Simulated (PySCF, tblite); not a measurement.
# C4H5NO2: deprotonation, part 3 of 4

tblite 0.8.0 and PySCF 2.14.0. Atoms count from 0. The steps go on from the part before.

## Step 18: Optimising the geometry at PBE0-D3(BJ)/ma-def2-SVP

This step treats C₄H₄NO₂−, `[CH2-]OC(=O)CC#N`.

What the job is given:

```
{"job": {"xc": "PBE0", "basis": "ma-def2-SVP", "d3": "d3bj", "grid": 1, "kind": "geom"}, "charge": -1, "multiplicity": 1}
C     -2.117912     0.060197     0.135052
O     -0.706518     0.157638     0.259499
C      0.121266    -0.704549    -0.224708
O     -0.065175    -1.632269    -1.022372
C      1.553225    -0.456963     0.363995
C      2.169199     0.572781    -0.408276
N      2.633814     1.406702    -1.050279
H     -2.387393    -0.500093    -0.769974
H     -2.477103     1.097227     0.059278
H      2.129403    -1.382210     0.287285
H      1.466541    -0.139760     1.405833
```

Log:

```text
step   0  E = -359.32990004  max force = 0.024579
step   1  E = -359.33316957  max force = 0.005927
step   2  E = -359.33305540  max force = 0.007786
step   3  E = -359.33342017  max force = 0.002187
step   4  E = -359.33348748  max force = 0.000546
step   5  E = -359.33350549  max force = 0.000445
step   6  E = -359.33352202  max force = 0.000483
step   7  E = -359.33355440  max force = 0.000759
step   8  E = -359.33358639  max force = 0.000977
step   9  E = -359.33368402  max force = 0.001145
step  10  E = -359.33370705  max force = 0.000779
step  11  E = -359.33373540  max force = 0.000861
step  12  E = -359.33376915  max force = 0.000925
step  13  E = -359.33384354  max force = 0.001857
step  14  E = -359.33390961  max force = 0.004493
step  15  E = -359.33405442  max force = 0.002601
step  16  E = -359.33418209  max force = 0.000991
step  17  E = -359.33437022  max force = 0.000918
step  18  E = -359.33441835  max force = 0.000496
step  19  E = -359.33441640  max force = 0.000163
optimisation converged
```

Wall time 88 s (1 thread of Intel Xeon 6975P-C, shared host); peak memory 0.61 GiB.

Along the way: (the energy doesn't fall at every step)

```csv
step,energy from step 0 (eV),largest force component (eV/Å)
0,0.0000,1.2639
1,-0.0890,0.3048
2,-0.0859,0.4004
3,-0.0958,0.1125
4,-0.0976,0.0281
5,-0.0981,0.0229
6,-0.0986,0.0248
7,-0.0994,0.0390
8,-0.1003,0.0502
9,-0.1030,0.0589
10,-0.1036,0.0401
11,-0.1044,0.0443
12,-0.1053,0.0476
13,-0.1073,0.0955
14,-0.1091,0.2310
15,-0.1130,0.1337
16,-0.1165,0.0510
17,-0.1216,0.0472
18,-0.1229,0.0255
19,-0.1229,0.0084
```

Distances of close pairs at the start and the end, largest changes first:

```csv
bond,before (Å),after (Å),change (Å)
C2–C4,1.568,1.534,-0.034
C4–C5,1.427,1.456,+0.029
C0–O1,1.420,1.447,+0.027
C2–O3,1.238,1.224,-0.014
C4–H9,1.093,1.106,+0.013
C5–N6,1.150,1.159,+0.008
C4–H10,1.093,1.100,+0.007
C0–H7,1.098,1.105,+0.007
```

The end geometry stands in the next job.

```csv
at the end point,value
point group (found at 0.08 Å tolerance),C1
"rotational constants (GHz, main isotopes)","7.621, 1.449, 1.333"
```

## Step 19: Harmonic vibrations (C₄H₄NO₂−, [CH2-]OC(=O)CC#N): PBE0-D3(BJ)/ma-def2-SVP

What the job is given:

```
{"job": {"xc": "PBE0", "basis": "ma-def2-SVP", "d3": "d3bj", "grid": 2, "kind": "hessian"}, "charge": -1, "multiplicity": 1}
C     -2.250109    -0.246385    -0.020067
O     -0.872335     0.062843     0.295004
C      0.124918    -0.513917    -0.290328
O      0.100335    -1.273546    -1.249372
C      1.429620    -0.208269     0.456008
C      2.490217     0.326860    -0.385341
N      3.350364     0.771183    -1.022353
H     -2.307204    -0.493659    -1.095490
H     -2.779659     0.702238     0.182211
H      1.798166    -1.151145     0.901206
H      1.237730     0.500526     1.274596
```

Log:

```text
coarse grid: 10064 points
cycle   1  E = -359.0639701241  dE =  1.036e+00  |g| = 9.548e-01  |ddm| = 4.296e+00
cycle   2  E = -357.7753727024  dE =  1.289e+00  |g| = 2.248e+00  |ddm| = 4.673e+02
cycle   3  E = -359.2357566116  dE = -1.460e+00  |g| = 3.523e-01  |ddm| = 4.666e+02
cycle   4  E = -359.2703672009  dE = -3.461e-02  |g| = 1.065e-01  |ddm| = 3.169e+00
cycle   5  E = -359.2715715614  dE = -1.204e-03  |g| = 8.972e-02  |ddm| = 6.236e-01
cycle   6  E = -359.2731931062  dE = -1.622e-03  |g| = 2.944e-02  |ddm| = 2.730e-01
cycle   7  E = -359.2733547312  dE = -1.616e-04  |g| = 8.148e-03  |ddm| = 1.412e-01
cycle   8  E = -359.2733704851  dE = -1.575e-05  |g| = 1.903e-03  |ddm| = 1.052e-01
cycle   9  E = -359.2733711132  dE = -6.281e-07  |g| = 1.195e-03  |ddm| = 3.233e-02
final grid: 99728 points
cycle  10  E = -359.3343857075  dE = -9.331e-06  |g| = 1.171e-02  |ddm| = 1.511e-01
cycle  11  E = -359.3343508002  dE =  3.491e-05  |g| = 1.808e-02  |ddm| = 6.063e-02
cycle  12  E = -359.3344118398  dE = -6.104e-05  |g| = 1.173e-03  |ddm| = 2.523e-02
cycle  13  E = -359.3344121397  dE = -2.999e-07  |g| = 4.436e-04  |ddm| = 6.917e-03
cycle  14  E = -359.3344121798  dE = -4.018e-08  |g| = 1.380e-04  |ddm| = 1.371e-03
cycle  15  E = -359.3344121835  dE = -3.635e-09  |g| = 5.777e-05  |ddm| = 1.928e-03
cycle  16  E = -359.3344121844  dE = -8.959e-10  |g| = 1.140e-05  |ddm| = 5.028e-04
cycle  17  E = -359.3344121844  dE = -2.774e-11  |g| = 7.597e-06  |ddm| = 9.016e-05
converged SCF energy = -359.3344121844

mode    cm-1
  1      29.6
  2     130.9
  3     243.5
  4     260.4
  5     304.3
  6     374.2
  7     381.7
  8     466.3
  9     595.7
 10     735.6
 11     772.3
 12     894.4
 13     933.5
 14     977.0
 15    1048.6
 16    1169.9
 17    1246.2
 18    1281.2
 19    1362.3
 20    1408.8
 21    1439.8
 22    1786.7
 23    2387.9
 24    3015.8
 25    3036.7
 26    3115.3
 27    3140.9
ZPE 194.629  H(298)-E 216.206  G(298)-E 112.231 kJ/mol  S 348.73 J/(mol K)
```

Wall time 3.6 min (1 thread of Intel Xeon 6975P-C, shared host); peak memory 2 GiB.

Zero-point energy 194.63 kJ/mol (xTB gave 185.94).

## Step 20: Single point (C4H4NO2−, [CH2-]OC(=O)CC#N): wB97X-D3(BJ)/ma-def2-TZVP

Geometry: PBE0-D3(BJ)/ma-def2-SVP.

The job, as its differences from that of step 19:

```diff
@@ -1,2 +1,2 @@
-{"job": {"xc": "PBE0", "basis": "ma-def2-SVP", "d3": "d3bj", "grid": 2, "kind": "hessian"}, "charge": -1, "multiplicity": 1}
+{"job": {"kind": "sp", "xc": "wB97X", "basis": "ma-def2-TZVP", "d3": "d3bj", "grid": 2}, "charge": -1, "multiplicity": 1}
 C     -2.250109    -0.246385    -0.020067
```

Log:

```text
coarse grid: 10064 points
cycle   1  E = -359.9867634825  dE =  1.208e+00  |g| = 1.085e+00  |ddm| = 2.955e+00
cycle   2  E = -359.8127561947  dE =  1.740e-01  |g| = 1.548e+00  |ddm| = 2.793e+00
cycle   3  E = -360.2412264159  dE = -4.285e-01  |g| = 1.267e-01  |ddm| = 1.481e+00
cycle   4  E = -360.2433211628  dE = -2.095e-03  |g| = 8.682e-02  |ddm| = 1.678e-01
cycle   5  E = -360.2448750761  dE = -1.554e-03  |g| = 1.506e-02  |ddm| = 1.118e-01
cycle   6  E = -360.2449749286  dE = -9.985e-05  |g| = 5.168e-03  |ddm| = 5.363e-02
cycle   7  E = -360.2449951205  dE = -2.019e-05  |g| = 1.766e-03  |ddm| = 2.457e-02
cycle   8  E = -360.2450004404  dE = -5.320e-06  |g| = 9.122e-04  |ddm| = 1.629e-02
final grid: 99728 points
cycle   9  E = -360.2363631179  dE = -4.501e-05  |g| = 5.774e-03  |ddm| = 8.085e-02
cycle  10  E = -360.2363630321  dE =  8.589e-08  |g| = 6.028e-03  |ddm| = 1.453e-02
cycle  11  E = -360.2363687445  dE = -5.712e-06  |g| = 5.232e-04  |ddm| = 3.806e-03
cycle  12  E = -360.2363688651  dE = -1.206e-07  |g| = 3.505e-04  |ddm| = 3.300e-03
cycle  13  E = -360.2363689168  dE = -5.169e-08  |g| = 1.262e-04  |ddm| = 1.572e-03
cycle  14  E = -360.2363689362  dE = -1.938e-08  |g| = 7.840e-05  |ddm| = 1.399e-03
cycle  15  E = -360.2363689436  dE = -7.352e-09  |g| = 2.209e-05  |ddm| = 9.388e-04
converged SCF energy = -360.2363689436
```

Run time: 13 s. Hardware: 1 thread of Intel Xeon 6975P-C, shared host; peak memory 1.1 GiB.

## Step 21: Single point (C4H4NO2−, [CH2-]OC(=O)CC#N): wB97X-D3(BJ)/ma-def2-TZVP in 1,4-dioxane

Geometry: PBE0-D3(BJ)/ma-def2-SVP.

The job, as its differences from that of step 20:

```diff
@@ -1,2 +1,2 @@
-{"job": {"kind": "sp", "xc": "wB97X", "basis": "ma-def2-TZVP", "d3": "d3bj", "grid": 2}, "charge": -1, "multiplicity": 1}
+{"job": {"kind": "sp", "xc": "wB97X", "basis": "ma-def2-TZVP", "d3": "d3bj", "grid": 2, "solvent": "1,4-dioxane"}, "charge": -1, "multiplicity": 1}
 C     -2.250109    -0.246385    -0.020067
```

Log:

```text
final grid: 99728 points
cycle   1  E = -360.2867177384  dE = -1.073e-03  |g| = 2.628e-02  |ddm| = 4.921e-01
cycle   2  E = -360.2867746356  dE = -5.690e-05  |g| = 2.827e-02  |ddm| = 1.697e-01
cycle   3  E = -360.2869368629  dE = -1.622e-04  |g| = 5.009e-03  |ddm| = 3.658e-02
cycle   4  E = -360.2869472880  dE = -1.043e-05  |g| = 2.694e-03  |ddm| = 4.206e-02
cycle   5  E = -360.2869512538  dE = -3.966e-06  |g| = 7.241e-04  |ddm| = 3.134e-02
cycle   6  E = -360.2869517502  dE = -4.964e-07  |g| = 4.173e-04  |ddm| = 8.862e-03
cycle   7  E = -360.2869518833  dE = -1.331e-07  |g| = 1.467e-04  |ddm| = 3.526e-03
cycle   8  E = -360.2869519140  dE = -3.069e-08  |g| = 5.800e-05  |ddm| = 1.411e-03
cycle   9  E = -360.2869519166  dE = -2.602e-09  |g| = 2.225e-05  |ddm| = 3.032e-04
converged SCF energy = -360.2869519166
```

Wall time 12 s (1 thread of Intel Xeon 6975P-C, shared host); peak memory 1.4 GiB.

## Step 22: Single point (C4H4NO2−, [CH2-]OC(=O)CC#N): wB97X-D3(BJ)/ma-def2-TZVP in toluene

Geometry: PBE0-D3(BJ)/ma-def2-SVP.

The job, as its differences from that of step 21:

```diff
@@ -1,2 +1,2 @@
-{"job": {"kind": "sp", "xc": "wB97X", "basis": "ma-def2-TZVP", "d3": "d3bj", "grid": 2, "solvent": "1,4-dioxane"}, "charge": -1, "multiplicity": 1}
+{"job": {"kind": "sp", "xc": "wB97X", "basis": "ma-def2-TZVP", "d3": "d3bj", "grid": 2, "solvent": "toluene"}, "charge": -1, "multiplicity": 1}
 C     -2.250109    -0.246385    -0.020067
```

Log:

```text
final grid: 99728 points
cycle   1  E = -360.2897965885  dE = -1.222e-03  |g| = 2.795e-02  |ddm| = 5.164e-01
cycle   2  E = -360.2898636591  dE = -6.707e-05  |g| = 3.002e-02  |ddm| = 1.742e-01
cycle   3  E = -360.2900466239  dE = -1.830e-04  |g| = 5.330e-03  |ddm| = 3.760e-02
cycle   4  E = -360.2900586953  dE = -1.207e-05  |g| = 2.887e-03  |ddm| = 4.276e-02
cycle   5  E = -360.2900632893  dE = -4.594e-06  |g| = 7.715e-04  |ddm| = 3.119e-02
cycle   6  E = -360.2900638656  dE = -5.763e-07  |g| = 4.495e-04  |ddm| = 8.525e-03
cycle   7  E = -360.2900640228  dE = -1.572e-07  |g| = 1.576e-04  |ddm| = 3.394e-03
cycle   8  E = -360.2900640588  dE = -3.600e-08  |g| = 6.200e-05  |ddm| = 1.389e-03
cycle   9  E = -360.2900640617  dE = -2.940e-09  |g| = 2.354e-05  |ddm| = 3.304e-04
converged SCF energy = -360.2900640617
```

It took 12 s on 1 thread of Intel Xeon 6975P-C, shared host; peak memory 1.4 GiB.

## Step 23: Deprotonation: wB97X-D3(BJ)/ma-def2-TZVP

This step combines the energies above: geometries from PBE0-D3(BJ)/ma-def2-SVP, zero-point and thermal terms from PBE0-D3(BJ)/ma-def2-SVP.

What the job is given:

```
{"job": {"kind": "ac", "geom": {"xc": "PBE0", "basis": "ma-def2-SVP", "d3": "d3bj", "grid": 1}, "hess": 1, "level": {"xc": "wB97X", "basis": "ma-def2-TZVP", "d3": "d3bj", "solvents": ["1,4-dioxane", "toluene"]}}, "charge": 0, "multiplicity": 1}
C     -1.985444     0.509089    -0.084398
O     -0.569024     0.501359     0.045103
C      0.038241    -0.660332    -0.141395
O     -0.516402    -1.695656    -0.394211
C      1.544042    -0.565337     0.042303
C      2.121014     0.764018    -0.085185
N      2.609639     1.806172    -0.194575
H     -2.301029     1.537613     0.120020
H     -2.442413    -0.185441     0.634672
H     -2.278118     0.213212    -1.101841
H      2.012865    -1.251142    -0.678717
H      1.774098    -0.962583     1.045506
```

Output (the driver's rows laid out field by field):

```text
deprotonation site by site, wB97X-D3(BJ)/ma-def2-TZVP // PBE0-D3(BJ)/ma-def2-SVP

row 1
  formula                 C4H4NO2
  charge                  -1
  multiplicity            1
  smiles                  CO/C([O-])=C\C#N
  kept                    yes
  pieces                  1
  point_group             C1
  atom                    4
  element                 C
  electronic              1458.62
  enthalpy                1428.78
  free_energy             1398.63
  solution                1,4-dioxane 1289.2, toluene 1282.95
  share_gas               1.0
  share_solution          1,4-dioxane 1.0, toluene 1.0

row 2
  formula                 C4H4NO2
  charge                  -1
  multiplicity            1
  smiles                  [CH2-]OC(=O)CC#N
  kept                    yes
  pieces                  1
  point_group             C1
  atom                    0
  element                 C
  electronic              1681.03
  enthalpy                1646.09
  free_energy             1615.97
  solution                1,4-dioxane 1502.25, toluene 1495.47
  vertical_detachment_ev  1.54
  share_gas               8.388e-39
  share_solution          1,4-dioxane 4.734e-38, toluene 5.863e-38
```

Run time: 17 min. Hardware: 1 thread of Intel Xeon 6975P-C, shared host; peak memory 1.4 GiB.

Some single points behind these values are not shown above.

Energy needed to remove a proton (kJ/mol, gas phase, 298 K for the thermal columns):

```csv
site,product,electronic,enthalpy,free energy
C4,CO/C([O-])=C\C#N,1458.6,1428.8,1398.6
C0,[CH2-]OC(=O)CC#N,1681.0,1646.1,1616.0
```

Free energies in a continuum (kJ/mol, same sign; the bare proton is left unsolvated, so these are no solution acidities or basicities): 1,4-dioxane: C4 1289.2, C0 1502.2; toluene: C4 1283.0, C0 1495.5.

## Step 24: Single point (C₄H₅NO₂): BP86/def2-TZVPD

Geometry: PBE0-D3(BJ)/ma-def2-SVP.

The job, as its differences from that of step 23:

```diff
@@ -1,2 +1,2 @@
-{"job": {"kind": "ac", "geom": {"xc": "PBE0", "basis": "ma-def2-SVP", "d3": "d3bj", "grid": 1}, "hess": 1, "level": {"xc": "wB97X", "basis": "ma-def2-TZVP", "d3": "d3bj", "solvents": ["1,4-dioxane", "toluene"]}}, "charge": 0, "multiplicity": 1}
+{"job": {"kind": "sp", "xc": "BP86", "basis": "def2-TZVPD", "grid": 2, "scf": {"conv": 1e-06}}, "charge": 0, "multiplicity": 1}
 C     -1.985444     0.509089    -0.084398
```

Log:

```text
final grid: 105104 points
cycle   1  E = -360.5525532375  dE =  1.015e+00  |g| = 1.075e+00  |ddm| = 3.494e+00
cycle   2  E = -359.2326390442  dE =  1.320e+00  |g| = 2.728e+00  |ddm| = 3.481e+00
cycle   3  E = -360.6886427108  dE = -1.456e+00  |g| = 6.229e-01  |ddm| = 2.578e+00
cycle   4  E = -360.7596735493  dE = -7.103e-02  |g| = 2.219e-01  |ddm| = 6.238e-01
cycle   5  E = -360.7674092002  dE = -7.736e-03  |g| = 7.928e-02  |ddm| = 2.728e-01
cycle   6  E = -360.7684082665  dE = -9.991e-04  |g| = 4.345e-02  |ddm| = 1.271e-01
cycle   7  E = -360.7687572590  dE = -3.490e-04  |g| = 1.317e-02  |ddm| = 3.470e-02
cycle   8  E = -360.7687933038  dE = -3.604e-05  |g| = 1.950e-03  |ddm| = 1.145e-02
cycle   9  E = -360.7687941269  dE = -8.231e-07  |g| = 5.825e-04  |ddm| = 3.714e-03
converged SCF energy = -360.7687941269
```

It took 20 s on 1 thread of Intel Xeon 6975P-C, shared host; peak memory 0.78 GiB.

## Step 25: Single point (C4H4NO2−, CO/C([O-])=C\C#N): BP86/def2-TZVPD

Geometry: PBE0-D3(BJ)/ma-def2-SVP.

What the job is given:

```
{"job": {"kind": "sp", "xc": "BP86", "basis": "def2-TZVPD", "grid": 2, "scf": {"conv": 1e-06}}, "charge": -1, "multiplicity": 1}
C     -1.999539     0.459776    -0.370848
O     -0.624644     0.599254    -0.172804
C      0.047464    -0.556013     0.198549
O     -0.599061    -1.594536     0.360118
C      1.436427    -0.375359     0.348427
C      2.117999     0.828225     0.147907
N      2.735456     1.814590    -0.008427
H     -2.382881     1.461125    -0.619046
H     -2.513072     0.079890     0.529220
H     -2.231543    -0.235024    -1.197807
H      2.013714    -1.252568     0.643472
```

Log:

```text
final grid: 99728 points
cycle   1  E = -359.9775436409  dE =  9.609e-01  |g| = 1.118e+00  |ddm| = 3.475e+00
cycle   2  E = -357.1388793809  dE =  2.839e+00  |g| = 3.047e+00  |ddm| = 5.486e+02
cycle   3  E = -359.9564033384  dE = -2.818e+00  |g| = 1.031e+00  |ddm| = 5.469e+02
cycle   4  E = -360.2062882360  dE = -2.499e-01  |g| = 2.820e-01  |ddm| = 2.356e+00
cycle   5  E = -360.1911054354  dE =  1.518e-02  |g| = 3.789e-01  |ddm| = 8.582e-01
cycle   6  E = -360.2225965572  dE = -3.149e-02  |g| = 1.142e-01  |ddm| = 6.041e-01
cycle   7  E = -360.2252515724  dE = -2.655e-03  |g| = 3.332e-02  |ddm| = 1.979e-01
cycle   8  E = -360.2254712456  dE = -2.197e-04  |g| = 1.085e-02  |ddm| = 4.665e-02
cycle   9  E = -360.2254884278  dE = -1.718e-05  |g| = 7.290e-03  |ddm| = 2.399e-02
cycle  10  E = -360.2254980318  dE = -9.604e-06  |g| = 1.536e-03  |ddm| = 1.015e-02
cycle  11  E = -360.2254985086  dE = -4.769e-07  |g| = 4.220e-04  |ddm| = 3.766e-03
converged SCF energy = -360.2254985086
```

It took 22 s on 1 thread of Intel Xeon 6975P-C, shared host; peak memory 0.78 GiB.

## Step 26: Single point (C₄H₅NO₂): BP86/def2-TZVPD in tetrahydrofuran

Geometry: PBE0-D3(BJ)/ma-def2-SVP.

What the job is given:

```
{"job": {"kind": "sp", "xc": "BP86", "basis": "def2-TZVPD", "grid": 2, "solvent": "tetrahydrofuran", "scf": {"conv": 1e-06}}, "charge": 0, "multiplicity": 1}
C     -1.985444     0.509089    -0.084398
O     -0.569024     0.501359     0.045103
C      0.038241    -0.660332    -0.141395
O     -0.516402    -1.695656    -0.394211
C      1.544042    -0.565337     0.042303
C      2.121014     0.764018    -0.085185
N      2.609639     1.806172    -0.194575
H     -2.301029     1.537613     0.120020
H     -2.442413    -0.185441     0.634672
H     -2.278118     0.213212    -1.101841
H      2.012865    -1.251142    -0.678717
H      1.774098    -0.962583     1.045506
```

Log:

```text
final grid: 105104 points
cycle   1  E = -360.5795986168  dE =  9.887e-01  |g| = 1.052e+00  |ddm| = 3.491e+00
cycle   2  E = -359.5256564265  dE =  1.054e+00  |g| = 2.499e+00  |ddm| = 3.182e+00
cycle   3  E = -360.7254301300  dE = -1.200e+00  |g| = 5.202e-01  |ddm| = 2.167e+00
cycle   4  E = -360.7742312827  dE = -4.880e-02  |g| = 2.004e-01  |ddm| = 4.891e-01
cycle   5  E = -360.7805837880  dE = -6.353e-03  |g| = 6.744e-02  |ddm| = 2.394e-01
cycle   6  E = -360.7813663959  dE = -7.826e-04  |g| = 3.109e-02  |ddm| = 1.033e-01
cycle   7  E = -360.7815372606  dE = -1.709e-04  |g| = 1.138e-02  |ddm| = 2.604e-02
cycle   8  E = -360.7815631579  dE = -2.590e-05  |g| = 1.784e-03  |ddm| = 9.435e-03
cycle   9  E = -360.7815639082  dE = -7.503e-07  |g| = 5.162e-04  |ddm| = 3.327e-03
converged SCF energy = -360.7815639082
```

It took 13 s on 1 thread of Intel Xeon 6975P-C, shared host; peak memory 1.4 GiB.

[end of part 3 of 4]
